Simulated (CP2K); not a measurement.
**GeNH3Cl (SMILES [NH2][GeH][Cl]): PM6**

What is the energy change on altering one bond length of GeNH3Cl at PM6? 

Program for the calculation: CP2K 2026.2.

8 further runs of the same task are left out: 3 that didn't finish, 5 set aside as unsound or not needed. Runs told in other sessions of the task aren't counted.

## 1. Starting point

GeNH3Cl has 6 atoms, charge 0, and is taken as a doublet. SMILES: `[NH2][GeH][Cl]`. The shape is that of a PBE0-D4/def2-TZVP optimisation. This is one conformer, not always the lowest.

Bond lengths: N1–Ge2 1.836 Å, Ge2–Cl3 2.169 Å, N1–H4 1.011 Å, N1–H5 1.011 Å, Ge2–H6 1.560 Å. Angles: N1–Ge2–Cl3 104.1°, N1–Ge2–H6 106.5°, Cl3–Ge2–H6 107.8°, Ge2–N1–H4 115.7°, Ge2–N1–H5 115.6°, H4–N1–H5 109.9°.

## 2. The energy at PM6

Contents of calc.inp:

```
&FORCE_EVAL
    METHOD Quickstep
    &DFT
        CHARGE 0
        MULTIPLICITY 2
        UKS T
        &QS
            METHOD PM6
            EPS_DEFAULT 1.0E-10
            &SE
                &COULOMB
                    CUTOFF [angstrom] 50
                    RC_RANGE [angstrom] 0
                &END COULOMB
                &EXCHANGE
                    CUTOFF [angstrom] 50
                    RC_RANGE [angstrom] 0
                &END EXCHANGE
            &END SE
        &END QS
        &POISSON
            PERIODIC NONE
            POISSON_SOLVER ANALYTIC
        &END POISSON
        # self-consistent field
        &SCF
            SCF_GUESS ATOMIC
            EPS_SCF 1.0E-07
            MAX_SCF 30
            &OT ON
                MINIMIZER CG
                PRECONDITIONER FULL_ALL
            &END OT
            &OUTER_SCF
                EPS_SCF 1.0E-07
                MAX_SCF 8
            &END OUTER_SCF
        &END SCF
        # extra output
        &PRINT
            &MOMENTS
                PERIODIC F
                REFERENCE COM
                MAX_MOMENT 1
            &END MOMENTS
            &MO_CUBES
                NLUMO 1
                NHOMO -1
                WRITE_CUBE F
            &END MO_CUBES
            &HIRSHFELD OFF
            &END HIRSHFELD
        &END PRINT
    &END DFT
    # structure
    &SUBSYS
        &CELL
            ABC [angstrom] 10.2 11.1 10.7
            PERIODIC NONE
        &END CELL
        &COORD
            UNIT bohr
            N     -0.8433848     0.6007439    -1.4896711
            Ge     0.1424853    -0.2853486     1.7160603
            Cl     2.3489296    -3.6980051     1.1778663
            H     -1.8604354     2.2132472    -1.6278101
            H     -1.6793996    -0.7829135    -2.5080445
            H      1.9713623     1.8313336     2.6442938
        &END COORD
        &TOPOLOGY
            &CENTER_COORDINATES
            &END CENTER_COORDINATES
        &END TOPOLOGY
    &END SUBSYS
&END FORCE_EVAL

&GLOBAL
    PROJECT calc
    RUN_TYPE ENERGY
    PRINT_LEVEL MEDIUM
&END GLOBAL
```

The run is started by

```bash
OMP_NUM_THREADS=1 cp2k.psmp calc.inp > calc.out
```

Log:

```text
CP2K| version string:                                       CP2K version 2026.2
[...]
 GLOBAL| Method name                                                        CP2K
[...]
 GLOBAL| Run type                                                         ENERGY
[...]
                             - Atoms:                                          6
[...]
                             - Spherical basis functions:                     20
[...]
 Number of electrons:                                                         10
[...]
     1 OT CG       0.15E+00    0.0     0.14692178       -18.0358617721 -1.80E+01
[...]
     6 OT CG       0.90E+00    0.0     0.00000007       -20.4076610698 -8.97E-12
  *** SCF run converged in     6 steps ***
  Core-core repulsion energy [eV]:                            730.38577468760172
  Core Hamiltonian energy [eV]:                              -883.84035374359405
  Two-electron integral energy [eV]:                         -803.73223985642119
  Electronic energy [eV]:                                   -1285.70647367180459
  Total energy [eV]:                                         -555.32069898420298
  Atomic reference energy [eV]:                               555.09071833525786
  Heat of formation [kcal/mol]:                                -5.30348017560452
[...]
 SE_DIPOLE| Moment [Debye]          2.03319633      -2.65288084       0.35849249
 SE_DIPOLE| Derivative [a.u.]       0.00000000       0.00000000       0.00000000
 *** WARNING in qs_scf_post_se.F:140 :: Printing of MO cube files not ***
 *** implemented for Semi-Empirical method.                           ***
 ENERGY| Total FORCE_EVAL ( QS ) energy [hartree]            -20.407661069777028
[...]
```

Wall time 0.7 s (1 thread of Arm Neoverse V2, shared host).

## 3. The distorted shape at the same level

Contents of mol.inp:

```
&GLOBAL
    PROJECT_NAME mol
    RUN_TYPE ENERGY
    PRINT_LEVEL MEDIUM
&END GLOBAL

&FORCE_EVAL
    METHOD QS
    &DFT
        CHARGE 0
        MULTIPLICITY 2
        UKS T
        &QS
            METHOD PM6
            EPS_DEFAULT 1.0E-10
            &SE
                &COULOMB
                    CUTOFF [angstrom] 50
                    RC_RANGE [angstrom] 0
                &END COULOMB
                &EXCHANGE
                    CUTOFF [angstrom] 50
                    RC_RANGE [angstrom] 0
                &END EXCHANGE
            &END SE
        &END QS
        &POISSON
            PERIODIC NONE
            POISSON_SOLVER ANALYTIC
        &END POISSON
        &SCF
            SCF_GUESS ATOMIC
            EPS_SCF 1.0E-07
            MAX_SCF 30
            &OT ON
                MINIMIZER CG
                PRECONDITIONER FULL_ALL
            &END OT
            &OUTER_SCF
                EPS_SCF 1.0E-07
                MAX_SCF 8
            &END OUTER_SCF
        &END SCF
        &PRINT
            &MOMENTS
                PERIODIC F
                REFERENCE COM
                MAX_MOMENT 1
            &END MOMENTS
            &MO_CUBES
                NLUMO 1
                NHOMO -1
                WRITE_CUBE F
            &END MO_CUBES
            &HIRSHFELD OFF
            &END HIRSHFELD
        &END PRINT
    &END DFT
    &SUBSYS
        &CELL
            ABC [angstrom] 10.3 11.1 10.9
            PERIODIC NONE
        &END CELL
        &COORD
            UNIT bohr
            N     -0.5925652     1.0158657    -1.1841402
            Ge     0.3933049     0.1297732     2.0215912
            Cl     2.5997491    -3.2828832     1.4833972
            H     -1.6096158     2.6283690    -1.3222792
            H     -1.6793996    -0.7829135    -2.5080445
            H      2.2221819     2.2464554     2.9498247
        &END COORD
        &TOPOLOGY
            &CENTER_COORDINATES
            &END CENTER_COORDINATES
        &END TOPOLOGY
    &END SUBSYS
&END FORCE_EVAL
```

The run is started by

```bash
OMP_NUM_THREADS=1 cp2k.psmp mol.inp > mol.out
```

Log:

```text
CP2K| version string:                                       CP2K version 2026.2
[...]
 GLOBAL| Method name                                                        CP2K
[...]
 GLOBAL| Run type                                                         ENERGY
[...]
                             - Atoms:                                          6
[...]
                             - Spherical basis functions:                     20
[...]
 Number of electrons:                                                         10
[...]
     1 OT CG       0.15E+00    0.0     0.13792947       -18.1210919965 -1.81E+01
[...]
     8 OT CG       0.97E+00    0.0     0.00000005       -20.3732250205 -3.36E-12
  *** SCF run converged in     8 steps ***
  Core-core repulsion energy [eV]:                            717.23693600463969
  Core Hamiltonian energy [eV]:                              -881.86220967605971
  Two-electron integral energy [eV]:                         -779.51674551273595
  Electronic energy [eV]:                                   -1271.62058243242768
  Total energy [eV]:                                         -554.38364642778799
  Atomic reference energy [eV]:                               555.09071833525786
  Heat of formation [kcal/mol]:                                16.30546683468106
[...]
 SE_DIPOLE| Moment [Debye]          2.34593151      -2.36658702       0.78545030
 SE_DIPOLE| Derivative [a.u.]       0.00000000       0.00000000       0.00000000
 *** WARNING in qs_scf_post_se.F:140 :: Printing of MO cube files not ***
 *** implemented for Semi-Empirical method.                           ***
 ENERGY| Total FORCE_EVAL ( QS ) energy [hartree]            -20.373225020461980
[...]
```

Wall time 0.74 s (1 thread of Arm Neoverse V2, shared host).

## 4. Summary of results

Level: PM6.

```
                                                         quantity          value
                                        first shape: total energy   -20.40766 Eh
                                       first shape: dipole moment         3.36 D
                                   first shape: heat of formation  -5.3 kcal/mol
                                    distorted shape: total energy   -20.37323 Eh
                                   distorted shape: dipole moment         3.42 D
                               distorted shape: heat of formation  16.3 kcal/mol
energy change with the N1–H5 bond stretched from 1.011 to 1.314 Å       0.937 eV
```

In words: With the N1–H5 bond stretched from 1.011 to 1.314 Å the energy rises by 0.94 eV (21.6 kcal/mol). The first shape isn't relaxed at this level, so the change isn't measured from a minimum.
